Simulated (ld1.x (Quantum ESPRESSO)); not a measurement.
# How the radius of the model core shapes a PAW potential for Fe

Aim: generate and test one potential in full, then change the radius of the model core and see what happens to hardness, ghosts and transferability.

Method: ld1.x (Quantum ESPRESSO) 7.5, PBEsol, scalar-relativistic.

2 further runs of the same task are left out: 2 that didn't finish.

## (1) Settings

The settings as typed:

```
element                 : iron (Fe, Z = 26)
type                    : PAW
frozen core             : [Ne] 3s2
valence charge          : 14
reference configuration : 3p6 3d5 4s0 4p0 (charge +3)
partial waves           : 4s (bound, empty): rcut 1.50, rcutus 1.65 bohr; 4s channel at 1 Ry: rcut 1.50, rcutus 1.65 bohr; 3p (bound): rcut 1.20, rcutus 1.45 bohr; 4p (bound, empty): rcut 1.20, rcutus 1.45 bohr; 3d (bound): rcut 1.00, rcutus 1.30 bohr; 3d channel at -1.95 Ry: rcut 1.00, rcutus 1.30 bohr
local potential         : all-electron potential smoothed inside 1.00 bohr (lloc = -1)
core correction         : not asked for
augmentation charge     : BESSEL, radius 0.85 bohr
```

The outer shells as boxes (Hund's rule for the drawing; the calculation is spin-unpolarised):

```
[Ne] core
3s [↑↓]
3p [↑↓][↑↓][↑↓]
3d [↑ ][↑ ][↑ ][↑ ][↑ ]
4s [  ]
4p [  ][  ][  ]
```

An earlier all-electron run gives the scale for the radii.

All-electron outer shells of the reference configuration (PBEsol, scalar-relativistic, ld1.x):

```json
{"shell": "3s", "level (eV)": "-130.87", "outermost node (bohr)": "0.33", "outermost maximum (bohr)": "0.70"}
{"shell": "3p", "level (eV)": "-96.80", "outermost node (bohr)": "0.30", "outermost maximum (bohr)": "0.71"}
{"shell": "3d", "level (eV)": "-43.18", "outermost node (bohr)": "–", "outermost maximum (bohr)": "0.69"}
{"shell": "4s", "level (eV)": "-31.02", "outermost node (bohr)": "0.98", "outermost maximum (bohr)": "2.02"}
{"shell": "4p", "level (eV)": "-23.85", "outermost node (bohr)": "1.05", "outermost maximum (bohr)": "2.29"}
{"shell": "4f", "level (eV)": "-8.52", "outermost node (bohr)": "–", "outermost maximum (bohr)": "4.39"}
```

## (2) Generation of the first potential

Fe.in

```
 &input
   title='Fe', zed=26., rel=1, dft='PBESOL', iswitch=3,
   config='[Ar] 3d5 4s0 4p0',
   nld=3, rlderiv=1.80, eminld=-9.0, emaxld=5.0, deld=0.04
 /
 &inputp
   pseudotype=3, lpaw=.true., tm=.true., lloc=-1, rcloc=1.00,
   nlcc=.false.,
   which_augfun='BESSEL', rmatch_augfun=0.85,
   file_pseudopw='Fe.UPF', file_wfcaegen='ae.wfc', file_wfcncgen='nc.wfc', file_beta='beta', file_chi='chi', file_wfcusgen='us.wfc'
 /
6
4S  1  0   0.00   0.00  1.50  1.65  0.0
4S  1  0   0.00   1.00  1.50  1.65  0.0
3P  2  1   6.00   0.00  1.20  1.45  0.0
4P  3  1   0.00   0.00  1.20  1.45  0.0
3D  3  2   5.00   0.00  1.00  1.30  0.0
3D  3  2   0.00  -1.95  1.00  1.30  0.0
 &test
   configts(1)='3p6 3d5 4s0 4p0'
 /
```

Run with:

```bash
ld1.x < Fe.in > Fe.out
```

What the program wrote to Fe.out (without the banner and most projector matrices):

```text
     Program LD1 v.7.5
     --------------------------- All-electron run ----------------------------

     Fe
     scalar relativistic calculation

     atomic number is 26.00
     dft =PBESOL   lsd =0 sic =0 latt =0  beta=0.20 tr2=1.0E-14
     Exchange-correlation= PBESOL
                           (   1   4  10   8   0   0   0)
     mesh =1191 r(mesh) = 101.18024 a.u. xmin = -7.00 dx = 0.01250
     1 Ry =  13.60569312 eV, c = 137.03599908

     n l     nl                  e(Ry)          e(Ha)          e(eV)
     1 0     1S 1( 2.00)      -516.6712      -258.3356     -7029.6704
     2 0     2S 1( 2.00)       -62.9856       -31.4928      -856.9629
     2 1     2P 1( 6.00)       -54.1024       -27.0512      -736.1004
     3 0     3S 1( 2.00)        -9.6186        -4.8093      -130.8682
     3 1     3P 1( 6.00)        -7.1144        -3.5572       -96.7965
     3 2     3D 1( 5.00)        -3.1735        -1.5867       -43.1771
     4 0     4S 1( 0.00)        -2.2797        -1.1398       -31.0168
     4 1     4P 1( 0.00)        -1.7533        -0.8767       -23.8555

     final scf error:  2.0E-15 reached in  21 iterations

     Etot =   -2538.186606 Ry,   -1269.093303 Ha,  -34533.788044 eV

     Ekin =    2568.435064 Ry,    1284.217532 Ha,   34945.339280 eV
     Encl =   -6009.372428 Ry,   -3004.686214 Ha,  -81761.677118 eV
     Eh   =    1009.471070 Ry,     504.735535 Ha,   13734.553600 eV
     Exc  =    -106.720311 Ry,     -53.360156 Ha,   -1452.003806 eV

     normalization and overlap integrals

     s(1S/1S) =  1.000000  <r> =   0.0585  <r2> =    0.0046  r(max) =   0.0385
     s(2S/2S) =  1.000000  <r> =   0.2671  <r2> =    0.0843  r(max) =   0.2213
     s(2P/2P) =  1.000000  <r> =   0.2357  <r2> =    0.0683  r(max) =   0.1790
     s(3S/3S) =  1.000000  <r> =   0.8050  <r2> =    0.7468  r(max) =   0.6990
     s(3P/3P) =  1.000000  <r> =   0.8455  <r2> =    0.8396  r(max) =   0.7078
     s(3D/3D) =  1.000000  <r> =   0.9878  <r2> =    1.2277  r(max) =   0.6903
     s(4S/4S) =  1.000000  <r> =   2.2603  <r2> =    5.7630  r(max) =   2.0226
     s(4P/4P) =  1.000000  <r> =   2.5926  <r2> =    7.6084  r(max) =   2.2920

     ------------------------ End of All-electron run ------------------------

     --------------------- Generating PAW atomic setup --------------------

      Generating local potential from pseudized AE potential:
      Matching radius rcloc =   1.0000

      Local pseudo, rcloc= 0.992 Estimated cut-off energy=    24.03 Ry

      Computing core charge for PAW:

       r > 0.40 : true rho core
       r < 0.40 : rho core = a sin(br)/r    a=  42.86  b=   6.50

      Integrated core pseudo-charge :   5.40
      Wfc-us  4S rcutus= 1.635  Estimated cut-off energy=    44.38 Ry
      Wfc-us  4S rcutus= 1.635  Estimated cut-off energy=    18.92 Ry
      Wfc-us  3P rcutus= 1.443  Estimated cut-off energy=    40.80 Ry
      Wfc-us  4P rcutus= 1.443  Estimated cut-off energy=    77.55 Ry
      Wfc-us  3D rcutus= 1.306  Estimated cut-off energy=    68.04 Ry
      Wfc-us  3D rcutus= 1.306  Estimated cut-off energy=    79.60 Ry

     Required augmentation: BESSEL   radius:    0.850000
     Suggested rho cutoff for augmentation: 136.21 Ry

     Estimated PAW energy = -257.661744 Ryd

     The PAW screened D coefficients
    10.42586    -0.16858     0.00000     0.00000     0.00000     0.00000
    -0.16858     0.73875     0.00000     0.00000     0.00000     0.00000
     0.00000     0.00000    -1.94291     1.98629     0.00000     0.00000
     0.00000     0.00000     1.98629     1.23815     0.00000     0.00000
     0.00000     0.00000     0.00000     0.00000    -2.23067    -1.29320
     0.00000     0.00000     0.00000     0.00000    -1.29320    -0.73715

     The PAW descreened D coefficients (US)
    -5.60712     1.79990     0.00000     0.00000     0.00000     0.00000
     1.79990     1.57723     0.00000     0.00000     0.00000     0.00000
     0.00000     0.00000     8.26723    -2.38360     0.00000     0.00000
     0.00000     0.00000    -2.38360    -5.59199     0.00000     0.00000
     0.00000     0.00000     0.00000     0.00000     8.11527     5.34852
     0.00000     0.00000     0.00000     0.00000     5.34852     3.52981

     ------------------- End of pseudopotential generation -------------------

     [... the all-electron block is printed once more ...]


     Computing logarithmic derivative in   1.79620

       Warning: n=1, l=0 expected 0 nodes, found 1
       Setting wfc to zero for this iteration
       (This warning will only be printed once per wavefunction)

       Zero norm: self consistency problem; state:  3 (l=  0, j=0.0)
     Computing logarithmic derivative in   1.79620
     Computing the partial wave expansion
     R is outside the sphere for l=    0 j= 0.00
     R is outside the sphere for l=    0 j= 0.00
     R is outside the sphere for l=    1 j= 0.00
     R is outside the sphere for l=    1 j= 0.00
     R is outside the sphere for l=    2 j= 0.00
     R is outside the sphere for l=    2 j= 0.00

     ---------------------- Testing the pseudopotential ----------------------

     Fe
     scalar relativistic calculation

     atomic number is 26.00   valence charge is 14.00
     dft = SLA  PW   PSX  PSC   lsd =0 sic =0 latt =0  beta=0.20 tr2=1.0E-14
     mesh =1191 r(mesh) = 101.18024 xmin = -7.00 dx = 0.01250

     n l     nl             e AE (Ry)        e PS (Ry)    De AE-PS (Ry)
     2 1     3P   1( 6.00)       -7.11442       -7.11453        0.00012
     3 2     3D   1( 5.00)       -3.17346       -3.17358        0.00013
     1 0     4S   1( 0.00)       -2.27969       -2.27969        0.00000
     3 1     4P   1( 0.00)       -1.75335       -1.75342        0.00007

     eps = 6.1E-15  iter =  6

     Etot =   -2538.186606 Ry,   -1269.093303 Ha,  -34533.788044 eV
     Etotps =  -257.661874 Ry,    -128.830937 Ha,   -3505.668387 eV

     Ekin =     222.522693 Ry,     111.261347 Ha,    3027.575476 eV
     Encl =    -494.841706 Ry,    -247.420853 Ha,   -6732.664392 eV
     Ehrt =     121.375288 Ry,      60.687644 Ha,    1651.394926 eV
     Ecxc =    -106.718150 Ry,     -53.359075 Ha,   -1451.974397 eV

     ---------------------- End of pseudopotential test ----------------------
```

Run time: 2 s. Hardware: 1 thread, shared host. (Generation and the later configuration tests together.)

All-electron and pseudo partial waves u(r) = r·R(r), from the program's wave files:

```csv
r (bohr),3p AE,3p PS,4p AE,4p PS
0.082,-0.4659,0.0237,-0.1581,0.0380
0.165,-0.5934,0.0933,-0.1966,0.1462
0.248,-0.2730,0.2014,-0.0799,0.3023
0.330,0.1818,0.3346,0.0796,0.4729
0.413,0.5975,0.4824,0.2179,0.6283
0.495,0.8971,0.6265,0.3061,0.7359
0.578,1.0806,0.7566,0.3435,0.7792
0.660,1.1621,0.8582,0.3362,0.7512
0.742,1.1699,0.9255,0.2956,0.6600
0.825,1.1270,0.9552,0.2307,0.5206
0.908,1.0528,0.9472,0.1509,0.3563
0.990,0.9629,0.9071,0.0640,0.1916
1.072,0.8665,0.8426,-0.0257,0.0407
1.155,0.7687,0.7616,-0.1156,-0.0891
1.238,0.6750,0.6741,-0.2020,-0.1950
1.320,0.5887,0.5890,-0.2820,-0.2812
1.402,0.5101,0.5102,-0.3555,-0.3555
1.485,0.4387,0.4387,-0.4226,-0.4226
1.568,0.3754,0.3754,-0.4820,-0.4820
1.650,0.3206,0.3206,-0.5330,-0.5330
1.733,0.2722,0.2722,-0.5771,-0.5771
1.815,0.2309,0.2309,-0.6134,-0.6134
1.898,0.1948,0.1948,-0.6432,-0.6432
1.980,0.1644,0.1644,-0.6661,-0.6661
2.062,0.1384,0.1384,-0.6831,-0.6831
2.145,0.1161,0.1161,-0.6947,-0.6947
```

## (3) Testing the new file in other configurations

Fe.test.in

```
 &input
   title='Fe', zed=26., rel=1, dft='PBESOL', iswitch=2,
   config='[Ar] 3d5 4s0 4p0'
 /
 &test
   file_pseudo='Fe.UPF', nconf=8,
   configts(1)='3p6 3d5 4s0 4p0',
   configts(2)='3p6 3d6 4s2 4p0',
   configts(3)='3p6 3d6 4s1 4p0',
   configts(4)='3p6 3d6 4s0 4p0',
   configts(5)='3p6 3d6 4s1.5 4p0',
   configts(6)='3p6 3d5 4s2 4p0',
   configts(7)='3p6 3d6 4s1 4p1',
   configts(8)='3p6 3d6 4s0 4p2'
 /
```

Run with:

```bash
ld1.x < Fe.test.in > Fe.test.out
```

Fe.test.out, the pseudopotential blocks, each with the warnings that came before it:

```text
     Warning: n=1, l=0 expected 0 nodes, found 1
     ---------------------- Testing the pseudopotential ----------------------

     Fe
     scalar relativistic calculation

     atomic number is 26.00   valence charge is 14.00
     dft =SLA  PW   PSX  PSC   lsd =0 sic =0 latt =0  beta=0.20 tr2=1.0E-14
     mesh =1191 r(mesh) = 101.18024 xmin = -7.00 dx = 0.01250

     n l     nl             e AE (Ry)        e PS (Ry)    De AE-PS (Ry)
     2 1     3P   1( 6.00)       -7.11442       -7.11453        0.00012
     3 2     3D   1( 5.00)       -3.17346       -3.17358        0.00013
     1 0     4S   1( 0.00)       -2.27969       -2.27969        0.00000
     3 1     4P   1( 0.00)       -1.75335       -1.75342        0.00007

     eps = 6.1E-15  iter =  6

     Etot =   -2538.186606 Ry,   -1269.093303 Ha,  -34533.788044 eV
     Etotps =  -257.661874 Ry,    -128.830937 Ha,   -3505.668387 eV

     Ekin =     222.522693 Ry,     111.261347 Ha,    3027.575476 eV
     Encl =    -494.841706 Ry,    -247.420853 Ha,   -6732.664392 eV
     Ehrt =     121.375288 Ry,      60.687644 Ha,    1651.394926 eV
     Ecxc =    -106.718150 Ry,     -53.359075 Ha,   -1451.974397 eV

     ---------------------- End of pseudopotential test ----------------------

     BEWARE! Errors in PS-KS equations
     Warning: n=2, l=1 expected 0 nodes, found 1
     Warning: n=3, l=2 expected 0 nodes, found 1
     ---------------------- Testing the pseudopotential ----------------------

     Fe
     scalar relativistic calculation

     atomic number is 26.00   valence charge is 14.00
     dft =SLA  PW   PSX  PSC   lsd =0 sic =0 latt =0  beta=0.20 tr2=1.0E-14
     mesh =1191 r(mesh) = 101.18024 xmin = -7.00 dx = 0.01250

     n l     nl             e AE (Ry)        e PS (Ry)    De AE-PS (Ry)
     2 1     3P   1( 6.00)       -4.40434       -5.75585        1.35151  !
     3 2     3D   1( 6.00)       -0.55338       -1.88531        1.33192  !
     1 0     4S   1( 2.00)       -0.39031       -0.39031        0.00000
     3 1     4P   1( 0.00)       -0.09549       -0.12414        0.02865  !

     eps = 2.2E-15  iter = 48

     Etot =   -2542.526533 Ry,   -1271.263267 Ha,  -34592.835771 eV
     Etotps =  -260.953620 Ry,    -130.476810 Ha,   -3550.454877 eV
     dEtot_ae =      -4.339928 Ry
     dEtot_ps =      -3.291746 Ry,   Delta E=      -1.048182 Ry

     Ekin =     223.471116 Ry,     111.735558 Ha,    3040.479420 eV
     Encl =    -513.471592 Ry,    -256.735796 Ha,   -6986.136904 eV
     Ehrt =     136.933694 Ry,      68.466847 Ha,    1863.077821 eV
     Ecxc =    -107.886838 Ry,     -53.943419 Ha,   -1467.875214 eV

     ---------------------- End of pseudopotential test ----------------------

     BEWARE! Errors in PS-KS equations
     ---------------------- Testing the pseudopotential ----------------------

     Fe
     scalar relativistic calculation

     atomic number is 26.00   valence charge is 14.00
     dft =SLA  PW   PSX  PSC   lsd =0 sic =0 latt =0  beta=0.20 tr2=1.0E-14
     mesh =1191 r(mesh) = 101.18024 xmin = -7.00 dx = 0.01250

     n l     nl             e AE (Ry)        e PS (Ry)    De AE-PS (Ry)
     2 1     3P   1( 6.00)       -5.03237       -5.75585        0.72348  !
     3 2     3D   1( 6.00)       -1.17477       -1.88531        0.71053  !
     1 0     4S   1( 1.00)       -0.90596       -0.90596        0.00000
     3 1     4P   1( 0.00)       -0.53612       -0.42284       -0.11328  !

     eps = 5.4E-15  iter = 27

     Etot =   -2541.883795 Ry,   -1270.941898 Ha,  -34584.090870 eV
     Etotps =  -261.078956 Ry,    -130.539478 Ha,   -3552.160155 eV
     dEtot_ae =      -3.697190 Ry
     dEtot_ps =      -3.417082 Ry,   Delta E=      -0.280108 Ry

     Ekin =     223.345778 Ry,     111.672889 Ha,    3038.774119 eV
     Encl =    -513.471589 Ry,    -256.735795 Ha,   -6986.136870 eV
     Ehrt =     136.933693 Ry,      68.466847 Ha,    1863.077808 eV
     Ecxc =    -107.886838 Ry,     -53.943419 Ha,   -1467.875211 eV

     ---------------------- End of pseudopotential test ----------------------

     ---------------------- Testing the pseudopotential ----------------------

     Fe
     scalar relativistic calculation

     atomic number is 26.00   valence charge is 14.00
     dft =SLA  PW   PSX  PSC   lsd =0 sic =0 latt =0  beta=0.20 tr2=1.0E-14
     mesh =1191 r(mesh) = 101.18024 xmin = -7.00 dx = 0.01250

     n l     nl             e AE (Ry)        e PS (Ry)    De AE-PS (Ry)
     2 1     3P   1( 6.00)       -5.75858       -5.75585       -0.00273
     3 2     3D   1( 6.00)       -1.88776       -1.88531       -0.00245
     1 0     4S   1( 0.00)       -1.46946       -1.46946        0.00000
     3 1     4P   1( 0.00)       -1.03466       -1.03642        0.00176

     eps = 9.1E-15  iter = 11

     Etot =   -2540.699320 Ry,   -1270.349660 Ha,  -34567.975261 eV
     Etotps =  -260.172995 Ry,    -130.086498 Ha,   -3539.833935 eV
     dEtot_ae =      -2.512714 Ry
     dEtot_ps =      -2.511121 Ry,   Delta E=      -0.001593 Ry

     Ekin =     224.251733 Ry,     112.125866 Ha,    3051.100255 eV
     Encl =    -513.471581 Ry,    -256.735791 Ha,   -6986.136765 eV
     Ehrt =     136.933691 Ry,      68.466846 Ha,    1863.077780 eV
     Ecxc =    -107.886838 Ry,     -53.943419 Ha,   -1467.875205 eV

     ---------------------- End of pseudopotential test ----------------------
```

6 tests gave no usable energy difference (3p6 3d6 4s2 4p0; 3p6 3d6 4s1 4p0; 3p6 3d6 4s1.5 4p0; 3p6 3d5 4s2 4p0; others); the test run stopped with "negative rho".

Excitation and ionisation energies from 3p6 3d5 4s0 4p0, with the error of the potential.

| valence configuration | charge | ΔE all-electron (eV) | error AE − PS (meV) |
| --- | --- | --- | --- |
| 3p6 3d6 4s0 4p0 | +2 | -34.187 | -22 |

## (4) Logarithmic derivatives

Taken from the files of the generation run. The phase is arctan(r·u′/u) with u = r·R, unwrapped, with energies in Ry. A pole is an energy at which the radial function vanishes at the test radius. The pseudo phase is shifted by a multiple of π to meet the all-electron one at the reference energy. Levels narrower than the energy grid can be missing from the poles. Left out: s, p, where the overlap operator is not positive , so their phases aren't trusted. The last column is the largest difference on the grid between −1 and +1 Ry.

| channel | radius (bohr) | reference (Ry) | poles AE | poles PS | window around the reference with phases within 0.05 rad (Ry) | largest difference near zero (rad) |
| --- | --- | --- | --- | --- | --- | --- |
| d | 1.80 | -3.17 | -2.64 | -2.64 | the whole range | 0.001 |

Phases (rad) along the scan:

```csv
E (Ry),d AE,d PS
-9.00,1.355,1.355
-8.52,1.346,1.346
-8.04,1.336,1.336
-7.56,1.325,1.325
-7.08,1.311,1.311
-6.60,1.295,1.295
-6.12,1.274,1.274
-5.64,1.246,1.246
-5.16,1.207,1.207
-4.68,1.143,1.143
-4.20,1.015,1.015
-3.72,0.595,0.595
-3.24,-0.960,-0.960
-2.76,-1.517,-1.517
-2.28,-1.677,-1.677
-1.80,-1.764,-1.764
-1.32,-1.832,-1.832
-0.84,-1.898,-1.899
-0.36,-1.975,-1.976
0.12,-2.076,-2.077
0.60,-2.224,-2.225
1.08,-2.463,-2.465
1.56,-2.865,-2.867
2.04,-3.410,-3.413
2.52,-3.870,-3.871
3.00,-4.150,-4.151
3.48,-4.317,-4.317
3.96,-4.424,-4.423
4.44,-4.497,-4.496
4.92,-4.551,-4.550
```

## (5) Plane-wave convergence, by spherical Bessel functions

This step uses the generator's waves and projectors in a separate script. Basis: spherical Bessel functions vanishing at 20 bohr, q² up to the cutoff; potential fixed at the reference.

No cutoffs are read. The overlap operator is not positive in s, p (lowest eigenvalue -0.716), so the test is not defined there. The ghost test is not conclusive.

[end of part 1 of 2]
